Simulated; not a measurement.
# Sb3As: what a guessed cell relaxes into

The task: take a trial cell of Sb3As to zero force and stress.

Computed with an electronic-structure code (DFT PBE, scalar-relativistic, plane waves, PAW, unless a step's input says otherwise).

1 further run of the same task is left out (it didn't finish).

### Step 1. The system as given

Symmetry: P4/mmm, No. 123, tetragonal system. The conventional cell has a = 5.332 Å, b = 5.332 Å, c = 4.172 Å, α = 90.00°, β = 90.00°, γ = 90.00°. Around Sb (site symmetry 4/mmm) lie 8 Sb at 3.38 Å and 4 As at 3.77 Å. Sb (site symmetry mmm) has 8 Sb at 3.38 to 3.77 Å and 4 As at 3.38 Å as nearest neighbours. As (site symmetry 4/mmm) is surrounded by 12 Sb at 3.38 to 3.77 Å.

Coordinates:

```
CELL_PARAMETERS angstrom
5.33189 0.00000 0.00000
0.00000 5.33189 0.00000
0.00000 0.00000 4.17158
ATOMIC_POSITIONS crystal
Sb 0.00000 0.00000 0.50000
Sb 0.00000 0.50000 0.00000
Sb 0.50000 0.00000 0.00000
As 0.50000 0.50000 0.50000
```

A structure generator made this guess: species swapped into a database cell of Fe3Pt (P4/mmm, No. 123), with Sb on the Fe sites and As on the Pt sites. Its size is a rough estimate.

### Step 2. Probe: one point on a coarse mesh

The input, input.yaml:

```yaml
crystal:
  lattice:
    - [5.33188538, 0.0, 0.0]
    - [0.0, 5.33188538, 0.0]
    - [0.0, 0.0, 4.17157862]
  atoms:
    - { symbol: Sb, position: [0.0, 0.0, 0.5] }
    - { symbol: Sb, position: [0.0, 0.5, 0.0] }
    - { symbol: Sb, position: [0.5, 0.0, 0.0] }
    - { symbol: As, position: [0.5, 0.5, 0.5] }
basis:
  ecutwfc: 420
kpoints:
  mp_grid: { grid: [4, 4, 4] }
hamiltonian:
  xc: pbe
scf:
  occupations: { method: gaussian, width: 0.1 }
  lower_state_search: "off"
output:
  forces: true
  stress: true
  eigenvalues: true
```

Started as:

```bash
dft run input.yaml --threads 1 --pin off --max-ram 2560MiB --backend cpu --events-out ev --progress --plain --runs-dir out
```

What it wrote, cut to the lines that bear on the results:

```text
Warning: RAYON_NUM_THREADS=1 ignored (pool sized by the plan → 1); use --threads N
[...]
Pseudopotentials: kind: paw
Pseudopotential: Sb, paw, valence charge 15, recommended cutoff 420 eV (normal), Sb.paw
Pseudopotential: As, paw, valence charge 15, recommended cutoff 420 eV (normal), As.paw
Functional definition: PBE
[...]
Crystal: 4 atoms, lattice volume = 118.594 Å³
Basis set: ecut = 420 eV, 2301 PW (Γ), exchange–correlation on 72×72×60 points (8 copies of the dense FFT grid, shifted against one another)
Bands: 36, of which v1, the nominal top of the filled ones, is band 30 counted from 1 (29 counted from 0)
Symmetry: 16 space group operations
Space group: P4/mmm (ITA 123), of the structure as read, at distance tolerance 4.9e-5 Å
k-points: 18 of 64
[...]
SCF iter   1: F=—  HF=-24307.829061 eV  |F-HF|=—  |Δ(HF+E_count)|=         —  Δρ=1.81e-3  dr2=9.81e-3  ethr=1.77e-3  ⟨swp⟩=6.9  Hψ=2563  notcnv=0
[...]
SCF iter   7: F=-24307.825226 eV  HF=-24307.825226 eV  |F-HF|=1.05e-8  |Δ(HF+E_count)|=   2.06e-7  Δρ=3.94e-6  dr2=1.49e-8  ethr=1.67e-10  ⟨swp⟩=7.7  Hψ=2904  notcnv=0
[...]
SCF converged after 7 iterations
Free energy (F): -24307.825226 eV
[...]
E sigma→0 (E₀):  -24307.816581 eV
Entropy (-TS):   -0.017290 eV (-4.323 meV/atom)
Fermi energy:    9.169287 eV
[...]
--- Forces (eV/Å), atoms counted from 1 ---
  atom   1  Sb    -0.00000000    -0.00000000     0.00000000
  atom   2  Sb     0.00000000     0.00000000     0.00000000
  atom   3  Sb    -0.00000000     0.00000000     0.00000000
  atom   4  As     0.00000000     0.00000000     0.00000000
[...]
--- Stress (GPa, compression-positive) ---
       -5.368166       0.000000       0.000000
        0.000000      -5.368166       0.000000
        0.000000       0.000000      -9.374006
  P = ⅓ Tr σ = -6.7034 GPa (-67.034 kbar)
--- Band table (eV; the first three rows and the last of 18) ---
[...]
```

Wall time 5 s (1 thread of Intel Xeon at 2.70GHz, shared host); peak memory 0.41 GiB.

From the probe: pressure -6.7 GPa, largest force 0.00 eV/Å, gap on this mesh none (metal). A guess like this is first relaxed loosely on the coarse mesh.

### Step 3. Coarse relaxation

input.yaml: that of step 2 with these lines changed.

```diff
@@ -23 +23,6 @@
   eigenvalues: true
+relax:
+  adjacent_minimum: "off"
+  f_tol: 0.04
+  max_steps: 70
+  cell: { stress_tol: 0.4 }
```

Started as:

```bash
dft run input.yaml --threads 1 --pin off --max-ram 2560MiB --backend cpu --events-out ev --progress --plain --runs-dir out
```

What it wrote:

```text
Warning: RAYON_NUM_THREADS=1 ignored (pool sized by the plan → 1); use --threads N
Engine: dft, x86_64-unknown-linux-gnu
Pseudopotentials: kind: paw
Pseudopotential: Sb, paw, valence charge 15, recommended cutoff 420 eV (normal), Sb.paw
Pseudopotential: As, paw, valence charge 15, recommended cutoff 420 eV (normal), As.paw
Functional definition: PBE
  parameter kappa = 0.804
  parameter beta = 0.06672455060314922
  exchange = pbe_x(kappa = kappa, mu = beta*pi^2/3)
  correlation = pbe_c(beta = beta)
Crystal: 4 atoms, lattice volume = 118.594 Å³
Basis set: ecut = 420 eV, 2301 PW (Γ), exchange–correlation on 72×72×60 points (8 copies of the dense FFT grid, shifted against one another)
Bands: 36, of which v1, the nominal top of the filled ones, is band 30 counted from 1 (29 counted from 0)
Symmetry: 16 space group operations
Space group: P4/mmm (ITA 123), of the structure as read, at distance tolerance 4.9e-5 Å
k-points: 18 of 64
Non-local potential: Sb, projectors of the file, l = 0: 2, l = 1: 2, l = 2: 2, l = 3: 2
Non-local potential: As, projectors of the file, l = 0: 2, l = 1: 2, l = 2: 3, l = 3: 1
PAW form: soft (Blöchl's): semilocal exchange-correlation on the pseudo side does not see the compensation charge
PAW one-centre angular grid: Sb, 590 points (default); XC on 64 Gauss nodes
PAW one-centre angular grid: As, 590 points (default); XC on 64 Gauss nodes
Initial density: superposition of atomic densities (neutral atoms: chi_scale 0, normalization atom), corrected by the library's trained network
Initial wavefunctions: pseudopotential atomic-orbital guess
Functional: x = pbe(κ = 0.804, μ = 0.2195149727645171), c = pbe(β = 0.06672455060314922)
SCF iter   1: F=—  HF=-24307.829061 eV  |F-HF|=—  |Δ(HF+E_count)|=         —  Δρ=1.81e-3  dr2=9.81e-3  ethr=1.77e-3  ⟨swp⟩=6.9  Hψ=2563  notcnv=0
preconditioner: auto → Resta (q_TF=auto, 2.435 Å⁻¹)  ε∞=5.9  [insulator: Δε(μ)=0.110 eV  Ē_g=6.890 eV  σ=0.100 eV  W_gap=0.55  n_scr=30 (ndim 8)  ℏωp=15.2 eV  f_vac=0.000  D(μ)=3.49/eV (n_scr^D=26)  ε∞_Penn≈5.9]
SCF iter   2: F=—  HF=-24307.825485 eV  |F-HF|=—  |Δ(HF+E_count)|=   3.58e-3  Δρ=1.03e-3  dr2=2.71e-3  ethr=1.64e-5  ⟨swp⟩=3.0  Hψ=1350  notcnv=0
SCF iter   3: F=—  HF=-24307.825290 eV  |F-HF|=—  |Δ(HF+E_count)|=   1.95e-4  Δρ=3.00e-4  dr2=1.65e-4  ethr=4.52e-6  ⟨swp⟩=2.1  Hψ=1098  notcnv=0
SCF iter   4: F=—  HF=-24307.825227 eV  |F-HF|=—  |Δ(HF+E_count)|=   6.28e-5  Δρ=1.28e-4  dr2=1.74e-5  ethr=2.75e-7  ⟨swp⟩=2.0  Hψ=1160  notcnv=0
SCF iter   5: F=—  HF=-24307.825226 eV  |F-HF|=—  |Δ(HF+E_count)|=   1.12e-6  Δρ=4.05e-5  dr2=2.55e-6  ethr=2.89e-8  ⟨swp⟩=2.0  Hψ=1073  notcnv=0
SCF iter   6: F=—  HF=-24307.825226 eV  |F-HF|=—  |Δ(HF+E_count)|=   2.54e-7  Δρ=1.98e-5  dr2=4.12e-7  ethr=4.25e-9  ⟨swp⟩=2.1  Hψ=1160  notcnv=0
SCF iter   7: F=-24307.825226 eV  HF=-24307.825226 eV  |F-HF|=1.05e-8  |Δ(HF+E_count)|=   2.06e-7  Δρ=3.94e-6  dr2=1.49e-8  ethr=1.67e-10  ⟨swp⟩=7.7  Hψ=2904  notcnv=0
SCF 1 converged in 7 iterations: F = -24307.825226 eV  dr2 = 1.49e-8
relax step   1: F+E_penalty+E_count = -24307.82522603 eV  Δ(F+E_penalty+E_count) = +0.000e0 eV  max|allowed force component| = 4.851e-29 eV/Å  Δτ_max = 0.0000 Å  P = -6.703 GPa  Ω = 118.594 Å³  (7 SCF iters, dr2 threshold 1.00e-7 eV, accepted)
Crystal: 4 atoms, lattice volume = 107.588 Å³
Basis set: ecut = 420 eV, 2117 PW (Γ), exchange–correlation on 72×72×60 points (8 copies of the dense FFT grid, shifted against one another)
Initial density: handed on by an earlier stage of this run
Initial wavefunctions: those handed on with the density
iter 1 solved again at ethr=9.37e-6 eV; its pass at ethr=3.10e-3 eV (dr2=5.62e-3 eV) is discarded
SCF iter   1: F=—  HF=-24308.241229 eV  |F-HF|=—  |Δ(HF+E_count)|=         —  Δρ=1.62e-3  dr2=5.38e-3  ethr=9.37e-6  ⟨swp⟩=2.6  Hψ=3684  notcnv=0
preconditioner: auto → Kerker (q_TF=auto, 2.475 Å⁻¹)  [metal: Δε(μ)=0.021 eV  Ē_g=7.363 eV  σ=0.100 eV  W_gap=0.12  n_scr=30 (ndim 8)  ℏωp=16.0 eV  f_vac=0.000  D(μ)=2.63/eV (n_scr^D=18)]
SCF iter   2: F=—  HF=-24308.240763 eV  |F-HF|=—  |Δ(HF+E_count)|=   4.66e-4  Δρ=9.36e-4  dr2=1.42e-3  ethr=8.97e-6  ⟨swp⟩=1.1  Hψ=650  notcnv=0
SCF iter   3: F=—  HF=-24308.240708 eV  |F-HF|=—  |Δ(HF+E_count)|=   5.46e-5  Δρ=2.51e-4  dr2=1.12e-4  ethr=2.37e-6  ⟨swp⟩=2.0  Hψ=934  notcnv=0
SCF iter   4: F=—  HF=-24308.240682 eV  |F-HF|=—  |Δ(HF+E_count)|=   2.62e-5  Δρ=1.15e-4  dr2=1.54e-5  ethr=1.86e-7  ⟨swp⟩=2.0  Hψ=1182  notcnv=0
SCF iter   5: F=—  HF=-24308.240685 eV  |F-HF|=—  |Δ(HF+E_count)|=   2.26e-6  Δρ=2.87e-5  dr2=9.06e-7  ethr=2.57e-8  ⟨swp⟩=2.0  Hψ=1169  notcnv=0
SCF iter   6: F=-24308.240685 eV  HF=-24308.240685 eV  |F-HF|=8.27e-9  |Δ(HF+E_count)|=   1.92e-7  Δρ=6.53e-6  dr2=4.70e-8  ethr=6.67e-10  ⟨swp⟩=6.1  Hψ=2447  notcnv=0
SCF 2 converged in 6 iterations: F = -24308.240685 eV  dr2 = 4.70e-8
relax step   2: F+E_penalty+E_count = -24308.24068471 eV  Δ(F+E_penalty+E_count) = -4.155e-1 eV  max|allowed force component| = 7.849e-29 eV/Å  Δτ_max = 0.0000 Å  P = -3.181 GPa  Ω = 107.588 Å³  energy of the carried Pulay correction = +2.028e-3 eV  (6 SCF iters, dr2 threshold 4.00e-7 eV, accepted)
Crystal: 4 atoms, lattice volume = 101.783 Å³
Basis set: ecut = 420 eV, 1997 PW (Γ), exchange–correlation on 72×72×60 points (8 copies of the dense FFT grid, shifted against one another)
iter 1 solved again at ethr=9.96e-6 eV; its pass at ethr=3.10e-3 eV (dr2=5.98e-3 eV) is discarded
SCF iter   1: F=—  HF=-24308.390251 eV  |F-HF|=—  |Δ(HF+E_count)|=         —  Δρ=1.66e-3  dr2=6.07e-3  ethr=9.96e-6  ⟨swp⟩=2.1  Hψ=3698  notcnv=0
preconditioner: auto → Kerker (q_TF=auto, 2.498 Å⁻¹)  [metal: Δε(μ)=0.062 eV  Ē_g=7.641 eV  σ=0.100 eV  W_gap=0.34  n_scr=30 (ndim 8)  ℏωp=16.5 eV  f_vac=0.000  D(μ)=2.40/eV (n_scr^D=18)]
SCF iter   2: F=—  HF=-24308.389581 eV  |F-HF|=—  |Δ(HF+E_count)|=   6.71e-4  Δρ=9.75e-4  dr2=1.87e-3  ethr=9.96e-6  ⟨swp⟩=1.0  Hψ=648  notcnv=0
SCF iter   3: F=—  HF=-24308.389304 eV  |F-HF|=—  |Δ(HF+E_count)|=   2.76e-4  Δρ=2.42e-4  dr2=1.05e-4  ethr=3.11e-6  ⟨swp⟩=2.1  Hψ=1080  notcnv=0
SCF iter   4: F=—  HF=-24308.389271 eV  |F-HF|=—  |Δ(HF+E_count)|=   3.33e-5  Δρ=1.13e-4  dr2=1.88e-5  ethr=1.75e-7  ⟨swp⟩=2.0  Hψ=1180  notcnv=0
SCF iter   5: F=—  HF=-24308.389269 eV  |F-HF|=—  |Δ(HF+E_count)|=   1.85e-6  Δρ=3.68e-5  dr2=1.53e-6  ethr=3.14e-8  ⟨swp⟩=2.0  Hψ=1174  notcnv=0
SCF iter   6: F=-24308.389269 eV  HF=-24308.389269 eV  |F-HF|=8.76e-9  |Δ(HF+E_count)|=   1.50e-7  Δρ=6.87e-6  dr2=5.45e-8  ethr=6.67e-10  ⟨swp⟩=5.8  Hψ=2781  notcnv=0
SCF 3 converged in 6 iterations: F = -24308.389269 eV  dr2 = 5.45e-8
relax step   3: F+E_penalty+E_count = -24308.38926915 eV  Δ(F+E_penalty+E_count) = -1.486e-1 eV  max|allowed force component| = 3.185e-28 eV/Å  Δτ_max = 0.0000 Å  P = -0.424 GPa  Ω = 101.783 Å³  energy of the carried Pulay correction = +3.171e-3 eV  (6 SCF iters, dr2 threshold 4.00e-7 eV, accepted)
Crystal: 4 atoms, lattice volume = 100.478 Å³
Basis set: ecut = 420 eV, 1989 PW (Γ), exchange–correlation on 72×72×60 points (8 copies of the dense FFT grid, shifted against one another)
iter 1 solved again at ethr=8.87e-7 eV; its pass at ethr=3.10e-3 eV (dr2=5.32e-4 eV) is discarded
SCF iter   1: F=—  HF=-24308.398047 eV  |F-HF|=—  |Δ(HF+E_count)|=         —  Δρ=7.52e-4  dr2=5.83e-4  ethr=8.87e-7  ⟨swp⟩=2.7  Hψ=3794  notcnv=0
preconditioner: auto → Kerker (q_TF=auto, 2.504 Å⁻¹)  [metal: Δε(μ)=0.084 eV  Ē_g=7.705 eV  σ=0.100 eV  W_gap=0.40  n_scr=30 (ndim 8)  ℏωp=16.6 eV  f_vac=0.000  D(μ)=2.15/eV (n_scr^D=10)]
SCF iter   2: F=—  HF=-24308.397980 eV  |F-HF|=—  |Δ(HF+E_count)|=   6.65e-5  Δρ=4.70e-4  dr2=2.24e-4  ethr=8.87e-7  ⟨swp⟩=1.0  Hψ=648  notcnv=0
SCF iter   3: F=—  HF=-24308.397944 eV  |F-HF|=—  |Δ(HF+E_count)|=   3.68e-5  Δρ=8.26e-5  dr2=8.84e-6  ethr=3.73e-7  ⟨swp⟩=2.0  Hψ=778  notcnv=0
SCF iter   4: F=—  HF=-24308.397944 eV  |F-HF|=—  |Δ(HF+E_count)|=   4.54e-7  Δρ=3.52e-5  dr2=1.96e-6  ethr=1.47e-8  ⟨swp⟩=2.0  Hψ=1180  notcnv=0
SCF iter   5: F=-24308.397943 eV  HF=-24308.397943 eV  |F-HF|=9.63e-9  |Δ(HF+E_count)|=   8.00e-7  Δρ=1.60e-5  dr2=2.45e-7  ethr=6.67e-10  ⟨swp⟩=3.0  Hψ=2929  notcnv=0
SCF 4 converged in 5 iterations: F = -24308.397943 eV  dr2 = 2.45e-7
relax step   4: F+E_penalty+E_count = -24308.39794336 eV  Δ(F+E_penalty+E_count) = -8.674e-3 eV  max|allowed force component| = 2.441e-29 eV/Å  Δτ_max = 0.0000 Å  P = +0.344 GPa  Ω = 100.478 Å³  energy of the carried Pulay correction = +3.432e-3 eV  (5 SCF iters, dr2 threshold 4.00e-7 eV, accepted)
Crystal: 4 atoms, lattice volume = 100.999 Å³
Basis set: ecut = 420 eV, 2013 PW (Γ), exchange–correlation on 72×72×60 points (8 copies of the dense FFT grid, shifted against one another)
iter 1 solved again at ethr=2.33e-7 eV; its pass at ethr=3.10e-3 eV (dr2=1.40e-4 eV) is discarded
SCF iter   1: F=—  HF=-24308.398702 eV  |F-HF|=—  |Δ(HF+E_count)|=         —  Δρ=2.03e-4  dr2=1.19e-4  ethr=2.33e-7  ⟨swp⟩=3.4  Hψ=3422  notcnv=0
preconditioner: auto → Kerker (q_TF=auto, 2.501 Å⁻¹)  [metal: Δε(μ)=0.063 eV  Ē_g=7.686 eV  σ=0.100 eV  W_gap=0.32  n_scr=30 (ndim 8)  ℏωp=16.5 eV  f_vac=0.000  D(μ)=2.20/eV (n_scr^D=10)]
SCF iter   2: F=—  HF=-24308.398686 eV  |F-HF|=—  |Δ(HF+E_count)|=   1.57e-5  Δρ=9.86e-5  dr2=2.31e-5  ethr=1.99e-7  ⟨swp⟩=1.1  Hψ=649  notcnv=0
SCF iter   3: F=—  HF=-24308.398684 eV  |F-HF|=—  |Δ(HF+E_count)|=   2.40e-6  Δρ=3.26e-5  dr2=2.22e-6  ethr=3.86e-8  ⟨swp⟩=2.0  Hψ=762  notcnv=0
SCF iter   4: F=-24308.398683 eV  HF=-24308.398683 eV  |F-HF|=9.18e-8  |Δ(HF+E_count)|=   4.93e-7  Δρ=1.61e-5  dr2=3.13e-7  ethr=6.67e-10  ⟨swp⟩=6.8  Hψ=2932  notcnv=0
SCF 5 converged in 4 iterations: F = -24308.398683 eV  dr2 = 3.13e-7
relax step   5: F+E_penalty+E_count = -24308.39868310 eV  Δ(F+E_penalty+E_count) = -7.397e-4 eV  max|allowed force component| = 1.538e-29 eV/Å  Δτ_max = 0.0000 Å  P = +0.006 GPa  Ω = 100.999 Å³  energy of the carried Pulay correction = +3.325e-3 eV  (4 SCF iters, dr2 threshold 4.00e-7 eV, accepted)
Basis set: ecut = 420 eV, 2013 PW (Γ), exchange–correlation on 72×72×50 points (8 copies of the dense FFT grid, shifted against one another)
Initial wavefunctions: pseudopotential atomic-orbital guess (no wavefunctions were taken with the density)
iter 1 solved again at ethr=3.11e-7 eV; its pass at ethr=3.10e-3 eV (dr2=1.86e-4 eV) is discarded
SCF iter   1: F=—  HF=-24308.395620 eV  |F-HF|=—  |Δ(HF+E_count)|=         —  Δρ=1.38e-4  dr2=2.46e-6  ethr=3.11e-7  ⟨swp⟩=2.9  Hψ=4092  notcnv=0
preconditioner: auto → Kerker (q_TF=auto, 2.501 Å⁻¹)  [metal: Δε(μ)=0.059 eV  Ē_g=7.686 eV  σ=0.100 eV  W_gap=0.30  n_scr=30 (ndim 8)  ℏωp=16.5 eV  f_vac=0.000  D(μ)=2.22/eV (n_scr^D=10)]
SCF iter   2: F=—  HF=-24308.395620 eV  |F-HF|=—  |Δ(HF+E_count)|=   3.28e-7  Δρ=7.61e-5  dr2=1.08e-6  ethr=4.09e-9  ⟨swp⟩=2.1  Hψ=1183  notcnv=0
SCF iter   3: F=—  HF=-24308.395622 eV  |F-HF|=—  |Δ(HF+E_count)|=   2.33e-6  Δρ=2.19e-5  dr2=1.02e-7  ethr=1.80e-9  ⟨swp⟩=2.1  Hψ=846  notcnv=0
SCF iter   4: F=—  HF=-24308.395623 eV  |F-HF|=—  |Δ(HF+E_count)|=   1.92e-7  Δρ=3.53e-6  dr2=1.08e-8  ethr=1.71e-10  ⟨swp⟩=2.0  Hψ=1183  notcnv=0
SCF iter   5: F=-24308.395623 eV  HF=-24308.395623 eV  |F-HF|=1.93e-10  |Δ(HF+E_count)|=  5.35e-10  Δρ=5.98e-7  dr2=5.43e-10  ethr=4.27e-12  ⟨swp⟩=4.7  Hψ=2289  notcnv=0
SCF 6 converged in 5 iterations: F = -24308.395623 eV  dr2 = 5.43e-10
relax step   6: F+E_penalty+E_count = -24308.39562266 eV  Δ(F+E_penalty+E_count) = +3.060e-3 eV  max|allowed force component| = 9.466e-30 eV/Å  Δτ_max = 0.0000 Å  P = +0.001 GPa  Ω = 100.999 Å³  stress off target by 1.22e-1 GPa  SCF on the basis re-selected at this cell (its energy is not comparable with the rows above)  (5 SCF iters)
basis re-selected at this cell: Δ(F+E_penalty+E_count) = +3.060e-3 eV, ΔP = -0.005 GPa vs the last step (what re-selecting the basis moved, of the pressure what is left beyond the Pulay correction that the steps carried, after the strain that the cell walked since its last selection, with what the two solves' SCF thresholds leave and, on support functions, any second-order correction that the steps lacked; it is no measure of the basis error at this ecutwfc). The dense FFT grid was sized anew with the basis: this SCF ran on 36×36×25 points, the steps before it on 36×36×30, so part of this shift can come from that change (see relax.cell in the input reference). This SCF's stress stands 1.22e-1 GPa from its target on what of the cell is left free (relax.cell.stress_tol is 4.00e-1 GPa) and its largest allowed force component is 9.47e-30 eV/Å (relax.f_tol is 4.00e-2 eV/Å): within both
SCF converged after 5 iterations
Free energy (F): -24308.395623 eV
Harris-Foulkes:  -24308.395623 eV  (|F-HF|=1.93e-10)
Internal energy: -24308.384498 eV  (E = F + TS)
E sigma→0 (E₀):  -24308.390061 eV
Entropy (-TS):   -0.011124 eV (-2.781 meV/atom)
Fermi energy:    11.437009 eV
--- Per-component energies (eV) ---
  E_band       = -651.757352
  E_kinetic    = 720.985322
  E_local      = -5848.320158  (includes V_loc(G=0)·N_el)
  E_nonlocal   = 413.467044
  E_hartree    = 2837.426495
  E_xc         = -494.439479
  E_vxc        = -367.728037  (∫ρ·V_xc dr)
  E_paw        = -15557.637304  (= ΣΔE_a)
  E_vpaw       = -1245.013805  (= ΣTr[D̂ρ^β])
  E_aug_tail   = 0.000003  (compensation charges beyond the density's cutoff)
  E_ewald      = -6379.866421
  E_smearing   = -0.011124  (= −TS)
  E_closure    = -0.000000  (closes the sum)
  Σ components = -24308.395623   (vs F -24308.395623, Δ=0.00e0)
--- Forces (eV/Å), atoms counted from 1 ---
  atom   1  Sb     0.00000000     0.00000000     0.00000000
  atom   2  Sb     0.00000000    -0.00000000     0.00000000
  atom   3  Sb     0.00000000     0.00000000     0.00000000
  atom   4  As     0.00000000     0.00000000     0.00000000
  max |Σ_I F_I| component: 1.26e-29 eV/Å
--- Stress (GPa, compression-positive) ---
       -0.060145       0.000000       0.000000
        0.000000      -0.060145       0.000000
        0.000000       0.000000       0.121970
  P = ⅓ Tr σ = 0.0006 GPa (0.006 kbar)
--- Band table (eV; the first three rows and the last of 18) ---
  k-point 0: bands = ["-24.2615", "-24.2615", "-24.2570", "-24.2570", "-24.2569", "-17.8066", "-17.8066", "-17.7975", "-17.7885", "-17.7854", "-17.7405", "-17.7241", "-17.7207", "-17.7177", "-17.7038", "-17.7038", "-17.7013", "-17.6872", "-17.6516", "-17.6516", "-1.6763", "1.9330", "2.7976", "5.7238", "5.8793", "5.8793", "9.5418", "9.5418", "9.5772", "12.8611", "13.6890", "14.7635", "14.7770", "15.2900", "15.2900", "17.0890"]
  k-point 1: bands = ["-24.2615", "-24.2615", "-24.2574", "-24.2574", "-24.2553", "-17.7891", "-17.7891", "-17.7825", "-17.7789", "-17.7657", "-17.7362", "-17.7330", "-17.7205", "-17.7149", "-17.7077", "-17.7077", "-17.6985", "-17.6911", "-17.6778", "-17.6778", "-1.0178", "2.2266", "3.2618", "4.0282", "6.6192", "6.6192", "9.6387", "10.2372", "10.2372", "10.4407", "10.8199", "12.1871", "12.1871", "14.5653", "15.1912", "15.1912"]
  k-point 2: bands = ["-24.2615", "-24.2614", "-24.2578", "-24.2578", "-24.2537", "-17.7589", "-17.7577", "-17.7523", "-17.7519", "-17.7519", "-17.7476", "-17.7322", "-17.7267", "-17.7242", "-17.7242", "-17.7203", "-17.7111", "-17.7111", "-17.6991", "-17.6849", "0.6217", "1.1848", "2.9867", "3.9193", "8.7296", "8.7547", "8.7547", "8.7970", "8.7970", "8.8456", "11.2997", "11.6080", "12.0602", "12.0602", "12.5402", "12.5402"]
  k-point 17: bands = ["-24.2615", "-24.2614", "-24.2579", "-24.2579", "-24.2537", "-17.8245", "-17.8108", "-17.8108", "-17.7665", "-17.7430", "-17.7414", "-17.7414", "-17.7121", "-17.7075", "-17.7032", "-17.6903", "-17.6903", "-17.6798", "-17.6798", "-17.6495", "1.4630", "2.6753", "2.7967", "2.7967", "5.5918", "5.9142", "5.9142", "6.1665", "12.8134", "12.8134", "13.4153", "13.8662", "14.9850", "15.4812", "15.4812", "15.6532"]
--- Relaxed structure (5 steps of the walk, 5 accepted, 1 SCFs on fresh bases) ---
  F+E_penalty+E_count = -24308.39562266 eV   max|allowed force component| = 9.466e-30 eV/Å   (the final SCF, on the basis selected at the relaxed cell)
  cell:  # Å, volume = 100.9992 Å³
    - [5.229834447387643, 1.672080812311267e-33, 0.0]
    - [1.672080812311267e-33, 5.229834447387643, 0.0]
    - [0.0, 0.0, 3.6926827103924547]
  atoms:
    - { symbol: Sb, position: [2.9771599691635102e-34, 2.0366560867248598e-35, 0.49999999999999994] }
    - { symbol: Sb, position: [-8.338869866235234e-35, 0.5, 0.0] }
    - { symbol: Sb, position: [0.5, -7.094565151635167e-36, 0.0] }
    - { symbol: As, position: [0.5, 0.5, 0.49999999999999994] }
```

Wall time 34 s (1 thread of Intel Xeon at 2.70GHz, shared host); peak memory 0.43 GiB.

Relaxation path:

```csv
step,energy from step 1 (eV/cell),largest force component (eV/Å),pressure (GPa),volume (Å³)
1,0.0000,0.0000,-6.70,118.59
2,-0.4155,0.0000,-3.18,107.59
3,-0.5640,0.0000,-0.42,101.78
4,-0.5727,0.0000,0.34,100.48
5,-0.5735,0.0000,0.01,101.00
6,-0.5704,0.0000,0.00,101.00
```

Step 1 is the start. Step 6 repeats the geometry before it on a plane-wave basis chosen anew for that cell, so its energy need not be comparable with the rows above.

|  | before | after | change |
| --- | --- | --- | --- |
| a (Å) | 5.332 | 5.230 | -1.9 % |
| b (Å) | 5.332 | 5.230 | -1.9 % |
| c (Å) | 4.172 | 3.693 | -11.5 % |
| volume (Å³/atom) | 29.65 | 25.25 | -14.8 % |
| shortest distance (Å) | 3.385 | 3.201 | -5.4 % |
| space group (0.01 Å) | P4/mmm | P4/mmm | same |

Forces and stress were held to the start's 16 operations: a distortion of lower symmetry was not tested.

(Continued in part 2 of 2.)
